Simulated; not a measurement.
**Cs started on a Ca site in perovskite CsCaF3, 135 atoms, charge −1**

Wanted: geometry and frontier levels of the defect cell, compared across PBEsol and HSE06.

Method: density functional theory, PAW datasets, plane waves.

## (1) The system as built

135 atoms (28 Cs, 26 Ca, 81 F); a = 13.483 Å, b = 13.483 Å, c = 13.483 Å, α = 90.00°, β = 90.00°, γ = 90.00°. All atoms were shaken off their sites by about 0.02 Å along each axis. Defect site 1: (0.500, 0.500, 0.500).

Plan of the steps: (2) PBEsol relaxation at the single k point (¼, ¼, ¼), on 1 × NVIDIA H100 80GB HBM3 with 11 threads of AMD EPYC 7R13; (3) HSE06 single point at the single k point (¼, ¼, ¼), on 1 × NVIDIA H100 80GB HBM3 with 11 threads of AMD EPYC 7R13.

## (2) PBEsol relaxation in the fixed cell

File in.yaml:

```yaml
crystal:
  lattice:
    - [13.483242, 0.000000, 0.000000]
    - [0.000000, 13.483242, 0.000000]
    - [0.000000, 0.000000, 13.483242]
  atoms:
    - { symbol: Cs, position: [0.000603, 0.000167, 0.001245] }
    - { symbol: Cs, position: [0.002519, 0.998976, 0.333978] }
    - { symbol: Cs, position: [0.997941, 0.001403, 0.666571] }
    - { symbol: Cs, position: [0.000445, 0.335719, 0.000097] }
    - { symbol: Cs, position: [0.999683, 0.337212, 0.333165] }
    - { symbol: Cs, position: [0.001858, 0.332924, 0.667909] }
    - { symbol: Cs, position: [0.000679, 0.664024, 0.999152] }
    - { symbol: Cs, position: [0.999748, 0.668242, 0.332118] }
    - { symbol: Cs, position: [0.001415, 0.664177, 0.666385] }
    - { symbol: Cs, position: [0.332869, 0.000099, 0.002699] }
    - { symbol: Cs, position: [0.331391, 0.999706, 0.331818] }
    - { symbol: Cs, position: [0.335337, 0.998999, 0.667160] }
    - { symbol: Cs, position: [0.333974, 0.331261, 0.001980] }
    - { symbol: Cs, position: [0.330673, 0.334420, 0.331859] }
    - { symbol: Cs, position: [0.332326, 0.335304, 0.668111] }
    - { symbol: Cs, position: [0.335462, 0.666228, 0.998599] }
    - { symbol: Cs, position: [0.334554, 0.670166, 0.333072] }
    - { symbol: Cs, position: [0.332184, 0.668115, 0.666542] }
    - { symbol: Cs, position: [0.666223, 0.999896, 0.997197] }
    - { symbol: Cs, position: [0.668688, 0.000804, 0.334628] }
    - { symbol: Cs, position: [0.666427, 0.000892, 0.668720] }
    - { symbol: Cs, position: [0.665643, 0.332355, 0.002647] }
    - { symbol: Cs, position: [0.666675, 0.333573, 0.333181] }
    - { symbol: Cs, position: [0.665909, 0.331546, 0.666221] }
    - { symbol: Cs, position: [0.668124, 0.668918, 0.997464] }
    - { symbol: Cs, position: [0.665158, 0.667212, 0.334471] }
    - { symbol: Cs, position: [0.665890, 0.669019, 0.664927] }
    - { symbol: Cs, position: [0.498143, 0.500760, 0.502480] }
    - { symbol: Ca, position: [0.165268, 0.167823, 0.166826] }
    - { symbol: Ca, position: [0.165415, 0.166645, 0.502275] }
    - { symbol: Ca, position: [0.165446, 0.167759, 0.831167] }
    - { symbol: Ca, position: [0.165371, 0.499026, 0.165734] }
    - { symbol: Ca, position: [0.166462, 0.499269, 0.499438] }
    - { symbol: Ca, position: [0.164952, 0.499220, 0.833199] }
    - { symbol: Ca, position: [0.167947, 0.833680, 0.167199] }
    - { symbol: Ca, position: [0.166486, 0.832942, 0.499766] }
    - { symbol: Ca, position: [0.166060, 0.834976, 0.834811] }
    - { symbol: Ca, position: [0.499881, 0.167443, 0.167980] }
    - { symbol: Ca, position: [0.501736, 0.167651, 0.499896] }
    - { symbol: Ca, position: [0.498223, 0.165091, 0.832514] }
    - { symbol: Ca, position: [0.501972, 0.501001, 0.167475] }
    - { symbol: Ca, position: [0.499862, 0.498509, 0.832764] }
    - { symbol: Ca, position: [0.500044, 0.830885, 0.165234] }
    - { symbol: Ca, position: [0.498192, 0.833777, 0.502816] }
    - { symbol: Ca, position: [0.498012, 0.832923, 0.835309] }
    - { symbol: Ca, position: [0.833817, 0.162193, 0.164360] }
    - { symbol: Ca, position: [0.832158, 0.168724, 0.497951] }
    - { symbol: Ca, position: [0.832316, 0.167198, 0.834644] }
    - { symbol: Ca, position: [0.834031, 0.495082, 0.166758] }
    - { symbol: Ca, position: [0.834616, 0.498863, 0.501146] }
    - { symbol: Ca, position: [0.833782, 0.498542, 0.833797] }
    - { symbol: Ca, position: [0.829901, 0.832139, 0.164807] }
    - { symbol: Ca, position: [0.833724, 0.833991, 0.496445] }
    - { symbol: Ca, position: [0.835217, 0.832351, 0.830354] }
    - { symbol: F, position: [0.165967, 0.166663, 0.998316] }
    - { symbol: F, position: [0.164984, 0.166334, 0.331653] }
    - { symbol: F, position: [0.165809, 0.167505, 0.665402] }
    - { symbol: F, position: [0.165528, 0.501532, 0.000586] }
    - { symbol: F, position: [0.165560, 0.499278, 0.332555] }
    - { symbol: F, position: [0.166769, 0.496166, 0.667102] }
    - { symbol: F, position: [0.166742, 0.832949, 0.999379] }
    - { symbol: F, position: [0.167358, 0.832677, 0.332303] }
    - { symbol: F, position: [0.167518, 0.832206, 0.665255] }
    - { symbol: F, position: [0.499204, 0.165870, 0.000781] }
    - { symbol: F, position: [0.497334, 0.166364, 0.333524] }
    - { symbol: F, position: [0.501743, 0.166469, 0.667584] }
    - { symbol: F, position: [0.500254, 0.496418, 0.999460] }
    - { symbol: F, position: [0.503824, 0.502034, 0.333661] }
    - { symbol: F, position: [0.499902, 0.498836, 0.667086] }
    - { symbol: F, position: [0.497283, 0.831357, 0.002227] }
    - { symbol: F, position: [0.499038, 0.833819, 0.333112] }
    - { symbol: F, position: [0.502131, 0.834319, 0.667816] }
    - { symbol: F, position: [0.835492, 0.164664, 0.002292] }
    - { symbol: F, position: [0.832978, 0.167746, 0.331587] }
    - { symbol: F, position: [0.834233, 0.166071, 0.668099] }
    - { symbol: F, position: [0.833273, 0.498047, 0.999276] }
    - { symbol: F, position: [0.835967, 0.498343, 0.331300] }
    - { symbol: F, position: [0.833056, 0.497064, 0.665522] }
    - { symbol: F, position: [0.834504, 0.836968, 0.999120] }
    - { symbol: F, position: [0.832037, 0.833868, 0.333780] }
    - { symbol: F, position: [0.835332, 0.835365, 0.666484] }
    - { symbol: F, position: [0.999616, 0.165846, 0.168866] }
    - { symbol: F, position: [0.998395, 0.167007, 0.499598] }
    - { symbol: F, position: [0.001033, 0.167916, 0.832949] }
    - { symbol: F, position: [0.000218, 0.498923, 0.166874] }
    - { symbol: F, position: [0.003858, 0.499276, 0.498781] }
    - { symbol: F, position: [0.998179, 0.500036, 0.832358] }
    - { symbol: F, position: [0.999341, 0.831176, 0.167153] }
    - { symbol: F, position: [0.000930, 0.832011, 0.501043] }
    - { symbol: F, position: [0.002064, 0.832998, 0.835163] }
    - { symbol: F, position: [0.332169, 0.166002, 0.167694] }
    - { symbol: F, position: [0.333083, 0.167579, 0.501071] }
    - { symbol: F, position: [0.335581, 0.166371, 0.832223] }
    - { symbol: F, position: [0.332693, 0.497582, 0.167082] }
    - { symbol: F, position: [0.331806, 0.504177, 0.499346] }
    - { symbol: F, position: [0.330655, 0.501308, 0.833263] }
    - { symbol: F, position: [0.333850, 0.832944, 0.164471] }
    - { symbol: F, position: [0.333019, 0.834407, 0.499033] }
    - { symbol: F, position: [0.333220, 0.835989, 0.832838] }
    - { symbol: F, position: [0.667170, 0.168421, 0.165732] }
    - { symbol: F, position: [0.665243, 0.166354, 0.500962] }
    - { symbol: F, position: [0.666092, 0.167247, 0.834918] }
    - { symbol: F, position: [0.666342, 0.501960, 0.167834] }
    - { symbol: F, position: [0.664896, 0.498723, 0.497455] }
    - { symbol: F, position: [0.667423, 0.499291, 0.832718] }
    - { symbol: F, position: [0.666310, 0.836505, 0.166355] }
    - { symbol: F, position: [0.665283, 0.831855, 0.498840] }
    - { symbol: F, position: [0.665947, 0.836162, 0.833295] }
    - { symbol: F, position: [0.165822, 0.000596, 0.166307] }
    - { symbol: F, position: [0.165342, 0.999522, 0.500696] }
    - { symbol: F, position: [0.164242, 0.000026, 0.832120] }
    - { symbol: F, position: [0.165685, 0.335930, 0.166384] }
    - { symbol: F, position: [0.168186, 0.334314, 0.500482] }
    - { symbol: F, position: [0.168427, 0.333901, 0.832826] }
    - { symbol: F, position: [0.167634, 0.668646, 0.164428] }
    - { symbol: F, position: [0.166594, 0.665722, 0.502741] }
    - { symbol: F, position: [0.167422, 0.667801, 0.836566] }
    - { symbol: F, position: [0.499692, 0.999614, 0.167973] }
    - { symbol: F, position: [0.500594, 0.999216, 0.498844] }
    - { symbol: F, position: [0.499581, 0.001101, 0.836443] }
    - { symbol: F, position: [0.498443, 0.332830, 0.168275] }
    - { symbol: F, position: [0.499621, 0.332923, 0.497427] }
    - { symbol: F, position: [0.499601, 0.332735, 0.834072] }
    - { symbol: F, position: [0.501790, 0.665816, 0.167040] }
    - { symbol: F, position: [0.499395, 0.669362, 0.501457] }
    - { symbol: F, position: [0.503812, 0.666614, 0.836189] }
    - { symbol: F, position: [0.832744, 0.999299, 0.165423] }
    - { symbol: F, position: [0.833017, 0.999265, 0.500089] }
    - { symbol: F, position: [0.831909, 0.998189, 0.834108] }
    - { symbol: F, position: [0.831178, 0.334138, 0.165161] }
    - { symbol: F, position: [0.833827, 0.332413, 0.501034] }
    - { symbol: F, position: [0.834201, 0.332770, 0.832774] }
    - { symbol: F, position: [0.833394, 0.667564, 0.168990] }
    - { symbol: F, position: [0.835635, 0.667526, 0.500176] }
    - { symbol: F, position: [0.831959, 0.664735, 0.833293] }
  symmetry: { detect: false }
kpoints:
  mp_grid: { grid: [1, 1, 1], shift: [0.25, 0.25, 0.25] }
hamiltonian:
  xc: pbesol
total_charge: -1
scf:
  occupations: { method: fermi_dirac, width: 0.01 }
relax:
  f_tol: 0.03
  max_steps: 80
  escape_saddle: false
  adjacent_minimum: "off"
output:
  forces: true
  eigenvalues: true
  populations: true
  charged_corrections: { epsilon: 8 }
```

The run is started by

```sh
> dft run in.yaml --threads 11 --pin off --max-ram 161500MiB --runs-dir r --events-out ev --progress --plain --backend cuda --devices 0, --max-vram 75GiB
```

The program printed:

```text
Pseudopotentials: kind: paw
Functional definition: PBEsol
  exchange = pbesol_x
  correlation = pbesol_c
Crystal: 135 atoms, lattice volume = 2451.224 Å³
Basis set: ecut = 420 eV, 47937 PW (Γ), exchange–correlation on 192×192×192 points (8 copies of the dense FFT grid, shifted against one another)
Bands: 675, of which v1, the nominal top of the filled ones, is band 540 counted from 1 (539 counted from 0)
Symmetry: 1 space group operations
k-points: 1
Non-local potential: Cs, projectors of the file, l = 0: 3, l = 1: 2, l = 2: 2, l = 3: 2
Non-local potential: Ca, projectors of the file, l = 0: 3, l = 1: 2, l = 2: 2
Non-local potential: F, projectors of the file, l = 0: 2, l = 1: 2, l = 2: 1
PAW form: soft (Blöchl's): semilocal exchange-correlation on the pseudo side does not see the compensation charge
PAW frozen core: Cs, regenerated for the run's functional, and the local potential with it (the file was generated under x = pbe(κ = 0.804, μ = 0.2195149727645171), c = pbe(β = 0.06672455060314922))
PAW frozen core: Ca, regenerated for the run's functional, and the local potential with it (the file was generated under x = pbe(κ = 0.804, μ = 0.2195149727645171), c = pbe(β = 0.06672455060314922))
PAW frozen core: F, regenerated for the run's functional, and the local potential with it (the file was generated under x = pbe(κ = 0.804, μ = 0.2195149727645171), c = pbe(β = 0.06672455060314922))
PAW one-centre angular grid: Cs, 194 points (default); XC on 64 Gauss nodes
PAW one-centre angular grid: Ca, 110 points (default); XC on 64 Gauss nodes
PAW one-centre angular grid: F, 110 points (default); XC on 64 Gauss nodes
Initial density: superposition of atomic densities (neutral atoms scaled as one to the charged cell's electrons: chi_scale 0, normalization atom), corrected by the library's trained network
Initial wavefunctions: pseudopotential atomic-orbital guess
Functional: x = pbesol(κ = 0.804, μ = 0.12345679012345678), c = pbesol(β = 0.046)
SCF iter   1: F=—  HF=-268103.188050 eV  |F-HF|=—  |Δ(HF+E_count)|=         —  Δρ=1.46e-2  dr2=3.61e0  ethr=1.77e-3  ⟨swp⟩=7.0  Hψ=2864  notcnv=0  defer=126
preconditioner: auto → Resta (q_TF=auto, 2.380 Å⁻¹)  ε∞=3.1  [insulator: Δε(μ)=3.844 eV  Ē_g=16.455 eV  σ=0.010 eV  W_gap=1.00  n_scr=586 (ndim 8)  ℏωp=24.0 eV  f_vac=0.027  D(μ)=0.00/eV (n_scr^D=0)  ε∞_Penn≈3.1]
SCF iter   2: F=—  HF=-268102.213038 eV  |F-HF|=—  |Δ(HF+E_count)|=   9.75e-1  Δρ=3.84e-3  dr2=2.45e-1  ethr=3.34e-4  ⟨swp⟩=3.0  Hψ=1297  notcnv=0  defer=129
SCF iter   3: F=—  HF=-268102.159307 eV  |F-HF|=—  |Δ(HF+E_count)|=   5.37e-2  Δρ=1.19e-3  dr2=5.74e-2  ethr=2.27e-5  ⟨swp⟩=3.0  Hψ=1457  notcnv=0  defer=129
SCF iter   4: F=—  HF=-268102.148880 eV  |F-HF|=—  |Δ(HF+E_count)|=   1.04e-2  Δρ=2.85e-4  dr2=3.21e-3  ethr=5.31e-6  ⟨swp⟩=3.0  Hψ=992  notcnv=0  defer=129
SCF iter   5: F=—  HF=-268102.132668 eV  |F-HF|=—  |Δ(HF+E_count)|=   1.62e-2  Δρ=1.65e-4  dr2=4.24e-4  ethr=2.97e-7  ⟨swp⟩=2.0  Hψ=1216  notcnv=0  defer=129
SCF iter   6: F=—  HF=-268102.132604 eV  |F-HF|=—  |Δ(HF+E_count)|=   6.35e-5  Δρ=4.70e-5  dr2=3.49e-5  ethr=3.92e-8  ⟨swp⟩=2.0  Hψ=1059  notcnv=0  defer=129
SCF iter   7: F=-268102.132612 eV  HF=-268102.132611 eV  |F-HF|=6.03e-7  |Δ(HF+E_count)|=   7.03e-6  Δρ=8.98e-6  dr2=1.80e-6  ethr=2.08e-9  ⟨swp⟩=15.0  Hψ=4273  notcnv=0
SCF 1 converged in 7 iterations: F = -268102.132612 eV  dr2 = 1.80e-6
relax step   1: F+E_penalty+E_count = -268102.13261191 eV  Δ(F+E_penalty+E_count) = +0.000e0 eV  max|allowed force component| = 5.539e0 eV/Å  Δτ_max = 0.0000 Å  (7 SCF iters, dr2 threshold 2.25e-5 eV, accepted)
[... from here on, the SCF cycles and remarks between the steps are left out ...]
relax step   2: F+E_penalty+E_count = -268105.88387442 eV  Δ(F+E_penalty+E_count) = -3.751e0 eV  max|allowed force component| = 1.524e0 eV/Å  Δτ_max = 0.1994 Å  (5 SCF iters, dr2 threshold 1.00e-4 eV, accepted)
relax step   3: F+E_penalty+E_count = -268106.68981058 eV  Δ(F+E_penalty+E_count) = -8.059e-1 eV  max|allowed force component| = 3.357e-1 eV/Å  Δτ_max = 0.1149 Å  (6 SCF iters, dr2 threshold 1.00e-4 eV, accepted)
relax step   4: F+E_penalty+E_count = -268106.73789890 eV  Δ(F+E_penalty+E_count) = -4.809e-2 eV  max|allowed force component| = 1.242e-1 eV/Å  Δτ_max = 0.0283 Å  (6 SCF iters, dr2 threshold 7.04e-6 eV, accepted)
relax step   5: F+E_penalty+E_count = -268106.76656234 eV  Δ(F+E_penalty+E_count) = -2.866e-2 eV  max|allowed force component| = 5.948e-2 eV/Å  Δτ_max = 0.2000 Å  (8 SCF iters, dr2 threshold 9.65e-7 eV, accepted)
relax step   6: F+E_penalty+E_count = -268106.77996100 eV  Δ(F+E_penalty+E_count) = -1.340e-2 eV  max|allowed force component| = 1.111e-1 eV/Å  Δτ_max = 0.1950 Å  (8 SCF iters, accepted)
relax step   7: F+E_penalty+E_count = -268106.80594717 eV  Δ(F+E_penalty+E_count) = -2.599e-2 eV  max|allowed force component| = 1.364e-1 eV/Å  Δτ_max = 0.0450 Å  (6 SCF iters, dr2 threshold 2.83e-6 eV, accepted)
relax step   8: F+E_penalty+E_count = -268106.87104755 eV  Δ(F+E_penalty+E_count) = -6.510e-2 eV  max|allowed force component| = 9.554e-2 eV/Å  Δτ_max = 0.2000 Å  (6 SCF iters, dr2 threshold 1.86e-5 eV, accepted)
relax step   9: F+E_penalty+E_count = -268106.89222762 eV  Δ(F+E_penalty+E_count) = -2.118e-2 eV  max|allowed force component| = 1.126e-1 eV/Å  Δτ_max = 0.1949 Å  (7 SCF iters, dr2 threshold 4.48e-6 eV, accepted)
relax step  10: F+E_penalty+E_count = -268106.91724663 eV  Δ(F+E_penalty+E_count) = -2.502e-2 eV  max|allowed force component| = 3.426e-2 eV/Å  Δτ_max = 0.1988 Å  (7 SCF iters, dr2 threshold 6.21e-6 eV, accepted)
relax step  11: F+E_penalty+E_count = -268106.92051248 eV  Δ(F+E_penalty+E_count) = -3.266e-3 eV  max|allowed force component| = 1.222e-2 eV/Å  Δτ_max = 0.0956 Å  (8 SCF iters, accepted)
relax step  12: F+E_penalty+E_count = -268106.92081123 eV  Δ(F+E_penalty+E_count) = -2.987e-4 eV  max|allowed force component| = 1.377e-2 eV/Å  Δτ_max = 0.0384 Å  (7 SCF iters, accepted)
SCF converged after 7 iterations
Free energy (F): -268106.920811 eV
Harris-Foulkes:  -268106.920811 eV  (|F-HF|=1.73e-8)
Internal energy: -268106.920811 eV  (E = F + TS)
E sigma→0 (E₀):  -268106.920811 eV
Fermi energy:    6.940202 eV
--- Per-component energies (eV) ---
  E_band       = -6472.081681
  E_kinetic    = 28035.575094
  E_local      = -76937.287828  (includes V_loc(G=0)·N_el)
  E_nonlocal   = 8528.781176
  E_hartree    = 28913.087139
  E_xc         = -14834.097903
  E_vxc        = -16303.376397  (∫ρ·V_xc dr)
  E_paw        = -176979.689300  (= ΣΔE_a)
  E_vpaw       = -7622.082604  (= ΣTr[D̂ρ^β])
  E_aug_tail   = 0.164733  (compensation charges beyond the density's cutoff)
  E_ewald      = -64844.016909
  E_core_change = 10.562988  (= ΣΔE_core)
  E_smearing   = -0.000000  (= −TS)
  E_closure    = -0.000000  (closes the sum)
  E_deformation_potential = -14.686361  (in the stress; not in F)
  Σ components = -268106.920811   (vs F -268106.920811, Δ=0.00e0)
--- Forces (eV/Å), atoms counted from 1 ---
  atom   1  Cs    -0.00077357     0.00002523    -0.00008546
  atom   2  Cs    -0.00094469    -0.00048164     0.00066563
[... 11 atoms left out ...]
  atom  14  Cs     0.00355669     0.00052665     0.00828172
  atom  15  Cs     0.00573630     0.00505095    -0.00483149
[... 8 atoms left out ...]
  atom  24  Cs    -0.01005822     0.00347244    -0.00139271
[... 1 atom left out ...]
  atom  26  Cs     0.00294881     0.00050383     0.00155105
  atom  27  Cs    -0.00252104    -0.00065751     0.00047721
  atom  28  Cs    -0.00762916    -0.01276944     0.01179115
[... 4 atoms left out ...]
  atom  33  Ca     0.01376841     0.00045911    -0.00124889
[... 15 atoms left out ...]
  atom  49  Ca    -0.00710753    -0.00006733     0.00555055
[... 18 atoms left out ...]
  atom  68  F      0.00020403     0.00080648    -0.00765879
  atom  69  F     -0.00430456    -0.00072018    -0.00637573
[... 25 atoms left out ...]
  atom  95  F     -0.01079677    -0.00620316    -0.00640763
[... 8 atoms left out ...]
  atom 104  F      0.00576468     0.00051184    -0.00008243
[... 17 atoms left out ...]
  atom 122  F     -0.00067298     0.00742362     0.00335403
[... 2 atoms left out ...]
  atom 125  F      0.00589451     0.00710919    -0.00304622
[... 10 atoms left out ...]
  max |Σ_I F_I| component: 5.03e-5 eV/Å
--- Charged-cell corrections in eV (Makov–Payne, q = -1.000 e, ε = 8.000) ---
  F (periodic)     = -268106.920811  (uncorrected; the corrections below are reported, never added to it)
  E_corr1          = +0.189384  (monopole, q²α_M/2εL)
  F Makov-Payne    = -268106.731428  (F + E_corr1; no measured alignment; for a localised charge, not one spread in a band: unchecked)
--- Band table (eV) ---
  k-point 0: bands = [... 528 lower levels ..., "2.9285", "2.9407", "2.9889", "3.0252", "3.0320", "3.0686", "3.1000", "3.1053", "3.1142", "3.4415", "3.6970", "3.7151", "10.1638", "10.7635", "10.8090", "10.8323", "11.0027", "11.0134", "11.1907", "11.2264", "11.2523", "11.3339", "11.3486", "11.3724", ... 123 higher levels ...]
--- Relaxed structure (12 steps of the walk, 12 accepted, 0 SCFs on fresh bases) ---
  F+E_penalty+E_count = -268106.92081123 eV   max|allowed force component| = 1.377e-2 eV/Å
  atoms:
    - { symbol: Cs, position: [-0.0008069559584108554, -0.000843516172609896, 0.0008439166730849131] }
    - { symbol: Cs, position: [-0.0001988061957951595, 1.0003415282722605, 0.33374363976091664] }
[... 23 atoms left out ...]
    - { symbol: Cs, position: [0.6600711538414006, 0.6608929200990233, 0.33924940546054994] }
    - { symbol: Cs, position: [0.6679051845324442, 0.6693395553798247, 0.6600975010019254] }
    - { symbol: Cs, position: [0.48481410681380577, 0.48256887275528737, 0.5170947227534977] }
[... 39 atoms left out ...]
    - { symbol: F, position: [0.4997178435827122, 0.5117456742159732, 0.3200708797859806] }
    - { symbol: F, position: [0.5533816927422627, 0.5014142999038959, 0.6962821290381003] }
[... 25 atoms left out ...]
    - { symbol: F, position: [0.305018822070272, 0.5488561399815771, 0.49929106612145996] }
[... 8 atoms left out ...]
    - { symbol: F, position: [0.6803949575584834, 0.5014584657418817, 0.4872874435777782] }
[... 17 atoms left out ...]
    - { symbol: F, position: [0.5011288107978008, 0.30390852514741445, 0.44647887540946046] }
[... 2 atoms left out ...]
    - { symbol: F, position: [0.5092925475821136, 0.6800393321124492, 0.4999620601596018] }
[... 10 atoms left out; the next input holds them all, rounded ...]
--- Löwdin populations: 135 sites ---
  site symbol       q [e]
     0     Cs      8.1124
     1     Cs      8.1128
[... 23 atoms left out ...]
    25     Cs      8.1119
    26     Cs      8.1093
    27     Cs      8.1016
[... 39 atoms left out ...]
    67      F      7.7689
    68      F      7.7743
[... 25 atoms left out ...]
    94      F      7.7741
[... 8 atoms left out ...]
   103      F      7.7691
[... 17 atoms left out ...]
   121      F      7.7742
[... 2 atoms left out ...]
   124      F      7.7689
[... 10 atoms left out ...]
  spilling = 0.008314 (of n_electrons = 1080.000000)
```

Run time: 30 s. Hardware: 1 × NVIDIA H100 80GB HBM3 with 11 threads of AMD EPYC 7R13, shared host; peak host memory 1.8 GiB.

Step by step:

| accepted step | energy change (eV) | largest force component (eV/Å) | SCF cycles |
| --- | --- | --- | --- |
| 1 | 0.000 | 5.539 | 7 |
| 2 | -3.751 | 1.524 | 5 |
| 3 | -4.557 | 0.336 | 6 |
| 4 | -4.605 | 0.124 | 6 |
| 5 | -4.634 | 0.059 | 8 |
| 6 | -4.647 | 0.111 | 8 |
| 7 | -4.673 | 0.136 | 6 |
| 8 | -4.738 | 0.096 | 6 |
| 9 | -4.760 | 0.113 | 7 |
| 10 | -4.785 | 0.034 | 7 |
| 11 | -4.788 | 0.012 | 8 |
| 12 | -4.788 | 0.014 | 7 |

Largest shifts, less the median shift:

| atom | shift (Å) | dx | dy | dz |
| --- | --- | --- | --- | --- |
| F69 | 0.821 | 0.720 | 0.032 | 0.394 |
| F122 | 0.792 | 0.019 | -0.394 | -0.687 |
| F95 | 0.700 | -0.362 | 0.599 | -0.001 |
| F105 | 0.443 | 0.046 | -0.014 | 0.440 |
| F65 | 0.434 | 0.015 | -0.430 | -0.061 |
| F116 | 0.400 | -0.394 | 0.066 | -0.018 |
| Cs28 | 0.365 | -0.181 | -0.248 | 0.197 |
| F104 | 0.251 | 0.208 | 0.034 | -0.137 |

The shell about the placed atom Cs28 (Å):

| atom | before (Å) | after (Å) | own shift (Å) |
| --- | --- | --- | --- |
| F95 | 2.244 | 2.595 | 0.702 |
| F69 | 2.220 | 2.599 | 0.822 |
| F122 | 2.264 | 2.600 | 0.791 |
| F104 | 2.250 | 2.680 | 0.253 |
| F125 | 2.273 | 2.693 | 0.197 |
| F68 | 2.278 | 2.693 | 0.232 |
| Cs15 | 3.868 | 3.680 | 0.174 |

At the single k point (¼, ¼, ¼) the filled levels end at 3.715 eV and the empty ones begin at 10.164 eV, a spacing of 6.45 eV.

(Continued in part 2 of 2.)
